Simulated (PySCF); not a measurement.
**C8H10O: NMR shifts and electronic excitations in gas and solvents**

Aim: compute the NMR shifts and electronic excitations of C8H10O (`COCc1ccccc1`), and see what a dielectric continuum does where one was used.

Computed with PySCF 2.14.0, with density-fitted response routines of our own, on a single molecule, in the gas phase or a continuum. Atoms count from 0, in the outputs and in this text.

### 1 The molecule as given

19 atoms, charge 0, multiplicity 1; geometry from: GFN2-xTB. The atoms were then displaced at random by about 0.01 Å, so the start is not that level's minimum.

Bonds of the start (Å): C0–O1 1.38, O1–C2 1.41, C2–C3 1.56, C3–C4 1.37, C4–C5 1.39, C5–C6 1.40, C6–C7 1.37, C7–C8 1.39, C8–C3 1.39, C0–H9 1.12, C0–H10 1.09, C0–H11 1.09, C2–H12 1.08, C2–H13 1.09, C4–H14 1.07, C5–H15 1.08, C6–H16 1.08, C7–H17 1.08, C8–H18 1.08.

### 2 Geometry optimisation at PBE0-D3(BJ)/def2-SVP

Job settings and geometry (Å):

```
{"job": {"xc": "PBE0", "basis": "def2-SVP", "d3": "d3bj", "grid": 1, "shake": 0.01, "kind": "geom"}, "charge": 0, "multiplicity": 1}
C     -2.516310    -0.207900     0.826300
O     -1.966850    -1.358740     0.301020
C     -1.138380    -1.119840    -0.812600
C      0.169600    -0.352880    -0.452500
C      0.553420     0.724520    -1.213990
C      1.703230     1.424410    -0.862080
C      2.452600     1.031480     0.247330
C      2.039210    -0.037970     1.005690
C      0.876950    -0.730680     0.681820
H     -3.160950     0.316200     0.078840
H     -1.782030     0.518580     1.181760
H     -3.153410    -0.487650     1.666800
H     -0.884020    -2.103250    -1.185950
H     -1.686070    -0.580940    -1.586900
H     -0.024140     1.029550    -2.064420
H      2.024890     2.277570    -1.446710
H      3.340640     1.584650     0.514670
H      2.582700    -0.338550     1.884530
H      0.538180    -1.581490     1.257120
```

The run is started by

```
$ OMP_NUM_THREADS=1 python probes_run.py task.json out
```

This one command runs all jobs of the session in turn.

Output:

```text
step   0  E = -385.35772492  max force = 0.042442
step   1  E = -385.36231662  max force = 0.004407
step   2  E = -385.36245487  max force = 0.001597
step   3  E = -385.36249993  max force = 0.001744
step   4  E = -385.36253298  max force = 0.000810
step   5  E = -385.36253417  max force = 0.001228
step   6  E = -385.36255702  max force = 0.000314
step   7  E = -385.36257137  max force = 0.000264
optimisation converged
```

It took 3 min on 1 thread of AMD EPYC 7R43, shared host; peak memory 0.78 GiB.

The steps of the relaxation:

| step | energy from step 0 (eV) | largest force component (eV/Å) |
| --- | --- | --- |
| 0 | 0.0000 | 2.1825 |
| 1 | -0.1249 | 0.2266 |
| 2 | -0.1287 | 0.0821 |
| 3 | -0.1299 | 0.0897 |
| 4 | -0.1308 | 0.0417 |
| 5 | -0.1309 | 0.0631 |
| 6 | -0.1315 | 0.0161 |
| 7 | -0.1319 | 0.0136 |

Close pairs (by a distance rule), those that changed most:

| bond | before (Å) | after (Å) | change (Å) |
| --- | --- | --- | --- |
| C2–C3 | 1.558 | 1.511 | -0.047 |
| C3–C4 | 1.374 | 1.396 | +0.022 |
| C4–H14 | 1.072 | 1.094 | +0.022 |
| C6–C7 | 1.375 | 1.396 | +0.021 |
| C2–H12 | 1.082 | 1.103 | +0.020 |
| C2–H13 | 1.091 | 1.109 | +0.019 |
| C0–O1 | 1.379 | 1.397 | +0.017 |
| C7–H17 | 1.076 | 1.093 | +0.017 |

The final coordinates are the input of the step that follows.

| at the end point | value |
| --- | --- |
| point group (found at 0.08 Å tolerance) | C1 |
| rotational constants (GHz, main isotopes) | 3.630, 1.060, 0.945 |
| dipole moment (D) | 1.11 |

### 3 Shielding tensors: PBE0/pcSseg-1 in acetonitrile

Job settings and geometry (Å):

```
{"job": {"kind": "nmr", "xc": "PBE0", "basis": "pcSseg-1", "solvent": "acetonitrile", "pop": true}, "charge": 0, "multiplicity": 1}
C     -2.688513    -0.583897     0.799804
O     -2.013341    -1.664744     0.228457
C     -1.186735    -1.310473    -0.841851
C      0.021185    -0.496355    -0.439368
C      0.457281     0.582792    -1.210787
C      1.592499     1.306194    -0.845485
C      2.297037     0.963680     0.306619
C      1.860728    -0.105815     1.090076
C      0.732337    -0.831618     0.718346
H     -3.339563    -0.073125     0.062586
H     -1.997042     0.168711     1.223194
H     -3.319380    -0.975710     1.609712
H     -0.855352    -2.261695    -1.290452
H     -1.755497    -0.763518    -1.621646
H     -0.100713     0.862428    -2.109420
H      1.922332     2.147689    -1.459711
H      3.183384     1.532452     0.597867
H      2.406699    -0.376402     1.997385
H      0.380116    -1.665153     1.331475
```

With the program's defaults for keys left out, this is: GIAO PBE0/pcSseg-1 NMR shielding, non-relativistic, IEF-PCM acetonitrile.

Output:

```text
coarse grid: 15976 points
cycle   1  E = -385.4552908060  dE =  1.336e+00  |g| = 5.457e-01  |ddm| = 4.078e+00
cycle   2  E = -385.4250244684  dE =  3.027e-02  |g| = 7.066e-01  |ddm| = 1.257e+00
cycle   3  E = -385.5166733352  dE = -9.165e-02  |g| = 8.185e-02  |ddm| = 7.410e-01
cycle   4  E = -385.5178372609  dE = -1.164e-03  |g| = 2.908e-02  |ddm| = 9.350e-02
cycle   5  E = -385.5180363245  dE = -1.991e-04  |g| = 6.875e-03  |ddm| = 3.617e-02
cycle   6  E = -385.5180446982  dE = -8.374e-06  |g| = 3.551e-03  |ddm| = 8.897e-03
cycle   7  E = -385.5180480336  dE = -3.335e-06  |g| = 3.678e-04  |ddm| = 3.154e-03
final grid: 154592 points
cycle   8  E = -385.5830304501  dE = -4.691e-05  |g| = 1.124e-02  |ddm| = 5.288e-02
cycle   9  E = -385.5830167441  dE =  1.371e-05  |g| = 1.459e-02  |ddm| = 2.159e-02
cycle  10  E = -385.5830568411  dE = -4.010e-05  |g| = 1.589e-03  |ddm| = 1.199e-02
cycle  11  E = -385.5830573651  dE = -5.240e-07  |g| = 1.518e-04  |ddm| = 1.613e-03
cycle  12  E = -385.5830573687  dE = -3.652e-09  |g| = 7.208e-05  |ddm| = 1.782e-04
cycle  13  E = -385.5830573698  dE = -1.068e-09  |g| = 3.514e-05  |ddm| = 9.949e-05
cycle  14  E = -385.5830573701  dE = -3.337e-10  |g| = 4.655e-06  |ddm| = 3.527e-05
converged SCF energy = -385.5830573701

GIAO shielding tensors (ppm)
atom      isotropic    diamagn.    paramagn.     s11        s22        s33       span
  0 C      128.307     246.664    -118.357     94.729    109.161    181.031     86.302
  1 O      317.248     394.692     -77.444    281.871    319.422    350.451     68.580
  2 C      109.273     242.274    -133.001     81.657     98.766    147.396     65.739
  3 C       38.608     263.998    -225.390    -62.937      9.238    169.521    232.458
  4 C       50.337     251.383    -201.045    -57.481     41.542    166.951    224.432
  5 C       50.150     254.031    -203.881    -61.041     35.297    176.196    237.237
  6 C       50.895     254.164    -203.269    -58.612     34.657    176.641    235.253
  7 C       49.922     253.972    -204.050    -61.620     34.582    176.803    238.423
  8 C       51.676     251.165    -199.489    -58.012     33.312    179.727    237.738
  9 H       28.321      28.691      -0.371     25.057     25.277     34.628      9.571
 10 H       28.255      31.281      -3.025     23.838     28.461     32.467      8.629
 11 H       27.713      27.762      -0.048     23.829     25.072     34.239     10.410
 12 H       26.240      28.217      -1.977     22.549     25.946     30.224      7.675
 13 H       27.133      30.630      -3.496     21.805     28.010     31.585      9.780
 14 H       23.737      32.582      -8.845     20.121     23.224     27.865      7.744
 15 H       23.599      29.879      -6.280     20.169     24.259     26.370      6.201
 16 H       23.647      29.393      -5.746     20.326     24.459     26.156      5.830
 17 H       23.514      30.008      -6.494     19.998     24.089     26.455      6.457
 18 H       23.420      32.470      -9.049     19.494     21.944     28.823      9.328
```

It took 51 s on 1 thread of AMD EPYC 7R43, shared host; peak memory 1.1 GiB.

Shifts follow as δ = σ(reference) − σ, with reference shieldings (ppm) from runs at the same level and on the same kind of geometry: 1H TMS 31.24, 13C TMS 185.5, 17O H2O 343.0. The references are single molecules in the same continuum, so shifts against H2O, NH3, PH3, H3PO4 or CFCl3 are not on the usual liquid scales and can be off by tens of ppm. Atoms listed in one row are averaged.

| atoms | environment | σ (ppm) | δ (ppm) |
| --- | --- | --- | --- |
| C3 | substituted aromatic carbon | 38.6 | 146.9 |
| C5, C7 | aromatic CH | 50.0 | 135.4 |
| C6 | aromatic CH | 50.9 | 134.6 |
| C4, C8 | aromatic CH | 51.0 | 134.5 |
| C2 | sp3 CH2 bonded to O, on an aromatic ring | 109.3 | 76.2 |
| C0 | methyl carbon bonded to O | 128.3 | 57.2 |
| H15, H17 | hydrogen on an aromatic CH | 23.56 | 7.68 |
| H14, H18 | hydrogen on an aromatic CH | 23.58 | 7.66 |
| H16 | hydrogen on an aromatic CH | 23.65 | 7.59 |
| H12, H13 | hydrogen on an sp3 CH2 bonded to O, on an aromatic ring | 26.69 | 4.55 |
| H9, H10, H11 | hydrogen on a methyl carbon bonded to O | 28.10 | 3.14 |
| O1 | ether oxygen | 317.2 | 25.8 |

The run also stored atomic charges by several schemes (e):

| atoms | Mulliken | IAO | Hirshfeld | ESP fit |
| --- | --- | --- | --- | --- |
| C0 | -0.05 | -0.20 | -0.04 | -0.19 |
| O1 | -0.53 | -0.40 | -0.16 | -0.31 |
| C2 | 0.22 | -0.06 | 0.00 | -0.15 |
| C3 | -0.41 | -0.02 | -0.01 | 0.10 |
| C4, C8 | -0.03 | -0.16 | -0.06 | -0.17 |
| C5, C7 | -0.10 | -0.16 | -0.06 | -0.19 |
| C6 | -0.10 | -0.16 | -0.06 | -0.14 |

Mayer bond orders: C0–O1 0.92, O1–C2 0.95, C2–C3 1.02, C3–C4 1.41, C4–C5 1.43, C5–C6 1.43, C6–C7 1.42, C7–C8 1.44, C8–C3 1.38.

Ring of atoms C3, C4, C5, C6, C7, C8: NICS(0) -8.2, NICS(1) -11.3, NICS(1)zz -28.6 ppm (means of both faces).

### 4 Shielding tensors: PBE0/pcSseg-1 in benzene

Settings changed since step 3:

```diff
@@ -1,2 +1,2 @@
-{"job": {"kind": "nmr", "xc": "PBE0", "basis": "pcSseg-1", "solvent": "acetonitrile", "pop": true}, "charge": 0, "multiplicity": 1}
+{"job": {"kind": "nmr", "xc": "PBE0", "basis": "pcSseg-1", "solvent": "benzene", "pop": false}, "charge": 0, "multiplicity": 1}
 C     -2.688513    -0.583897     0.799804
```

Method: GIAO PBE0/pcSseg-1 NMR shielding, non-relativistic, IEF-PCM benzene.

Output:

```text
coarse grid: 15976 points
cycle   1  E = -385.4483583674  dE =  1.342e+00  |g| = 5.552e-01  |ddm| = 4.078e+00
cycle   2  E = -385.4118202099  dE =  3.654e-02  |g| = 7.354e-01  |ddm| = 1.352e+00
cycle   3  E = -385.5125105802  dE = -1.007e-01  |g| = 8.519e-02  |ddm| = 8.006e-01
cycle   4  E = -385.5137452762  dE = -1.235e-03  |g| = 3.245e-02  |ddm| = 1.028e-01
cycle   5  E = -385.5139895964  dE = -2.443e-04  |g| = 8.479e-03  |ddm| = 4.342e-02
cycle   6  E = -385.5140031811  dE = -1.358e-05  |g| = 4.321e-03  |ddm| = 1.137e-02
cycle   7  E = -385.5140082080  dE = -5.027e-06  |g| = 4.335e-04  |ddm| = 4.042e-03
final grid: 154592 points
cycle   8  E = -385.5790234166  dE = -4.624e-05  |g| = 1.131e-02  |ddm| = 5.220e-02
cycle   9  E = -385.5790080101  dE =  1.541e-05  |g| = 1.488e-02  |ddm| = 2.247e-02
cycle  10  E = -385.5790501369  dE = -4.213e-05  |g| = 1.615e-03  |ddm| = 1.283e-02
cycle  11  E = -385.5790506804  dE = -5.435e-07  |g| = 1.756e-04  |ddm| = 1.716e-03
cycle  12  E = -385.5790506852  dE = -4.820e-09  |g| = 8.559e-05  |ddm| = 2.162e-04
cycle  13  E = -385.5790506868  dE = -1.587e-09  |g| = 3.948e-05  |ddm| = 1.198e-04
cycle  14  E = -385.5790506872  dE = -4.291e-10  |g| = 5.748e-06  |ddm| = 4.272e-05
converged SCF energy = -385.5790506872

GIAO shielding tensors (ppm)
atom      isotropic    diamagn.    paramagn.     s11        s22        s33       span
  0 C      128.167     246.599    -118.432     94.674    109.336    180.492     85.818
  1 O      313.895     393.913     -80.018    276.593    317.418    347.673     71.080
  2 C      108.777     242.112    -133.335     80.907     98.670    146.754     65.847
  3 C       39.057     263.976    -224.919    -62.313     10.099    169.386    231.699
  4 C       50.873     251.797    -200.924    -57.131     44.106    165.643    222.774
  5 C       50.567     253.991    -203.424    -60.517     36.976    175.243    235.760
  6 C       51.076     254.155    -203.079    -58.447     36.006    175.669    234.116
  7 C       49.961     254.127    -204.165    -61.751     35.765    175.870    237.621
  8 C       51.511     251.114    -199.603    -58.011     33.167    179.376    237.387
  9 H       28.459      28.829      -0.370     25.213     25.439     34.724      9.511
 10 H       28.247      31.294      -3.047     23.845     28.491     32.405      8.559
 11 H       27.759      27.823      -0.064     23.894     25.150     34.234     10.340
 12 H       26.247      28.229      -1.982     22.594     25.958     30.190      7.597
 13 H       27.321      30.788      -3.467     22.031     28.241     31.692      9.660
 14 H       23.922      32.748      -8.826     20.392     23.322     28.052      7.660
 15 H       23.752      29.919      -6.168     20.348     24.360     26.547      6.199
 16 H       23.784      29.405      -5.621     20.500     24.532     26.320      5.820
 17 H       23.639      30.075      -6.436     20.170     24.148     26.600      6.431
 18 H       23.452      32.442      -8.990     19.532     21.967     28.859      9.327
```

It took 48 s on 1 thread of AMD EPYC 7R43, shared host; peak memory 1.1 GiB.

Key values: δ C3 145.8, C5 134.6, C6 133.8, C4 133.7, H14 7.57, H15 7.56 ppm (means over like atoms).

### 5 Nuclear shieldings: PBE0/pcSseg-1 in chloroform

Settings changed since step 4:

```diff
@@ -1,2 +1,2 @@
-{"job": {"kind": "nmr", "xc": "PBE0", "basis": "pcSseg-1", "solvent": "benzene", "pop": false}, "charge": 0, "multiplicity": 1}
+{"job": {"kind": "nmr", "xc": "PBE0", "basis": "pcSseg-1", "solvent": "chloroform", "pop": false}, "charge": 0, "multiplicity": 1}
 C     -2.688513    -0.583897     0.799804
```

Level: GIAO PBE0/pcSseg-1 NMR shielding, non-relativistic, IEF-PCM chloroform.

Output:

```text
coarse grid: 15976 points
cycle   1  E = -385.4517972861  dE =  1.339e+00  |g| = 5.503e-01  |ddm| = 4.078e+00
cycle   2  E = -385.4186057743  dE =  3.319e-02  |g| = 7.204e-01  |ddm| = 1.302e+00
cycle   3  E = -385.5145267972  dE = -9.592e-02  |g| = 8.333e-02  |ddm| = 7.685e-01
cycle   4  E = -385.5157208423  dE = -1.194e-03  |g| = 3.065e-02  |ddm| = 9.768e-02
cycle   5  E = -385.5159404607  dE = -2.196e-04  |g| = 7.589e-03  |ddm| = 3.971e-02
cycle   6  E = -385.5159509200  dE = -1.046e-05  |g| = 3.922e-03  |ddm| = 9.994e-03
cycle   7  E = -385.5159550231  dE = -4.103e-06  |g| = 3.966e-04  |ddm| = 3.561e-03
final grid: 154592 points
cycle   8  E = -385.5809544775  dE = -4.658e-05  |g| = 1.128e-02  |ddm| = 5.251e-02
cycle   9  E = -385.5809399388  dE =  1.454e-05  |g| = 1.473e-02  |ddm| = 2.202e-02
cycle  10  E = -385.5809810266  dE = -4.109e-05  |g| = 1.601e-03  |ddm| = 1.240e-02
cycle  11  E = -385.5809815594  dE = -5.328e-07  |g| = 1.631e-04  |ddm| = 1.659e-03
cycle  12  E = -385.5809815636  dE = -4.183e-09  |g| = 7.849e-05  |ddm| = 1.951e-04
cycle  13  E = -385.5809815649  dE = -1.301e-09  |g| = 3.722e-05  |ddm| = 1.088e-04
cycle  14  E = -385.5809815653  dE = -3.770e-10  |g| = 5.122e-06  |ddm| = 3.877e-05
converged SCF energy = -385.5809815653

GIAO shielding tensors (ppm)
atom      isotropic    diamagn.    paramagn.     s11        s22        s33       span
  0 C      128.234     246.636    -118.402     94.691    109.250    180.761     86.069
  1 O      315.528     394.291     -78.764    279.154    318.415    349.013     69.859
  2 C      109.008     242.198    -133.191     81.251     98.718    147.054     65.803
  3 C       38.837     263.986    -225.149    -62.627      9.688    169.449    232.076
  4 C       50.651     251.619    -200.968    -57.275     42.978    166.251    223.526
  5 C       50.388     254.012    -203.624    -60.750     36.213    175.702    236.451
  6 C       50.997     254.165    -203.168    -58.527     35.379    176.138    234.665
  7 C       49.936     254.058    -204.121    -61.706     35.192    176.324    238.030
  8 C       51.568     251.133    -199.565    -58.034     33.177    179.560    237.594
  9 H       28.396      28.767      -0.371     25.143     25.364     34.682      9.539
 10 H       28.247      31.282      -3.035     23.838     28.474     32.429      8.591
 11 H       27.735      27.792      -0.057     23.860     25.110     34.235     10.375
 12 H       26.240      28.220      -1.980     22.569     25.948     30.203      7.634
 13 H       27.237      30.721      -3.484     21.929     28.138     31.644      9.716
 14 H       23.838      32.674      -8.836     20.269     23.278     27.966      7.697
 15 H       23.680      29.900      -6.220     20.263     24.313     26.463      6.200
 16 H       23.718      29.398      -5.680     20.417     24.497     26.241      5.825
 17 H       23.578      30.042      -6.464     20.087     24.119     26.529      6.443
 18 H       23.434      32.451      -9.017     19.509     21.954     28.839      9.330
```

Run time: 53 s. Hardware: 1 thread of AMD EPYC 7R43, shared host; peak memory 1.1 GiB.

This run: δ C3 146.3, C5 135.0, C6 134.2, C4 134.1, H15 7.62, H14 7.61 ppm (means over like atoms).

### 6 Shielding tensors: WP04/pcSseg-1 in chloroform

Settings changed since step 5:

```diff
@@ -1,2 +1,2 @@
-{"job": {"kind": "nmr", "xc": "PBE0", "basis": "pcSseg-1", "solvent": "chloroform", "pop": false}, "charge": 0, "multiplicity": 1}
+{"job": {"kind": "nmr", "xc": "WP04", "basis": "pcSseg-1", "solvent": "chloroform", "pop": false}, "charge": 0, "multiplicity": 1}
 C     -2.688513    -0.583897     0.799804
```

With the program's defaults for keys left out, this is: GIAO WP04/pcSseg-1 NMR shielding, non-relativistic, IEF-PCM chloroform.

Output:

```text
coarse grid: 15976 points
cycle   1  E = -395.0658399909  dE =  1.141e+00  |g| = 9.095e-01  |ddm| = 4.223e+00
cycle   2  E = -394.8888244785  dE =  1.770e-01  |g| = 1.326e+00  |ddm| = 2.272e+00
cycle   3  E = -395.2303246935  dE = -3.415e-01  |g| = 1.887e-01  |ddm| = 1.581e+00
cycle   4  E = -395.2369290719  dE = -6.604e-03  |g| = 5.089e-02  |ddm| = 1.960e-01
cycle   5  E = -395.2375097363  dE = -5.807e-04  |g| = 1.635e-02  |ddm| = 6.692e-02
cycle   6  E = -395.2375570718  dE = -4.734e-05  |g| = 9.274e-03  |ddm| = 2.168e-02
cycle   7  E = -395.2375808688  dE = -2.380e-05  |g| = 9.952e-04  |ddm| = 8.346e-03
cycle   8  E = -395.2375810756  dE = -2.068e-07  |g| = 4.087e-04  |ddm| = 1.112e-03
final grid: 154592 points
cycle   9  E = -395.3341225615  dE = -8.158e-05  |g| = 1.075e-02  |ddm| = 6.812e-02
cycle  10  E = -395.3341042434  dE =  1.832e-05  |g| = 1.474e-02  |ddm| = 2.147e-02
cycle  11  E = -395.3341481343  dE = -4.389e-05  |g| = 2.118e-03  |ddm| = 1.231e-02
cycle  12  E = -395.3341490093  dE = -8.751e-07  |g| = 2.372e-04  |ddm| = 2.001e-03
cycle  13  E = -395.3341490146  dE = -5.257e-09  |g| = 1.685e-04  |ddm| = 3.064e-04
cycle  14  E = -395.3341490219  dE = -7.348e-09  |g| = 4.897e-05  |ddm| = 1.950e-04
cycle  15  E = -395.3341490226  dE = -6.405e-10  |g| = 8.774e-06  |ddm| = 5.049e-05
converged SCF energy = -395.3341490226

GIAO shielding tensors (ppm)
atom      isotropic    diamagn.    paramagn.     s11        s22        s33       span
  0 C      114.751     246.626    -131.875     82.856     95.123    166.275     83.419
  1 O      294.313     396.724    -102.411    266.719    290.498    325.723     59.004
  2 C       96.619     245.519    -148.901     68.473     86.186    135.197     66.724
  3 C       26.499     264.241    -237.743    -73.638     -2.092    155.226    228.864
  4 C       39.283     253.689    -214.406    -68.470     32.053    154.267    222.737
  5 C       39.181     254.881    -215.700    -71.598     26.463    162.678    234.276
  6 C       39.520     254.511    -214.991    -69.921     25.377    163.104    233.025
  7 C       38.749     255.086    -216.337    -72.446     25.591    163.103    235.549
  8 C       39.267     253.139    -213.871    -70.630     22.689    165.743    236.374
  9 H       28.715      29.161      -0.445     25.583     25.934     34.629      9.046
 10 H       28.649      33.079      -4.429     24.492     28.774     32.683      8.191
 11 H       28.243      27.572       0.671     24.659     25.700     34.370      9.711
 12 H       26.796      28.536      -1.740     23.354     26.506     30.527      7.173
 13 H       27.585      31.665      -4.079     22.533     28.383     31.841      9.308
 14 H       24.469      33.893      -9.424     20.967     23.754     28.686      7.720
 15 H       24.332      30.331      -5.999     21.028     24.736     27.231      6.202
 16 H       24.349      29.536      -5.187     21.143     24.869     27.035      5.893
 17 H       24.248      30.536      -6.288     20.892     24.554     27.298      6.406
 18 H       24.053      33.803      -9.750     20.276     22.424     29.458      9.182
```

Run time: 45 s. Hardware: 1 thread of AMD EPYC 7R43, shared host; peak memory 1.1 GiB.

This run: δ C3 146.6, C5 134.2, C4 133.8, C6 133.6, H14 7.29, H15 7.26 ppm (means over like atoms).

(Continued in part 2 of 2.)
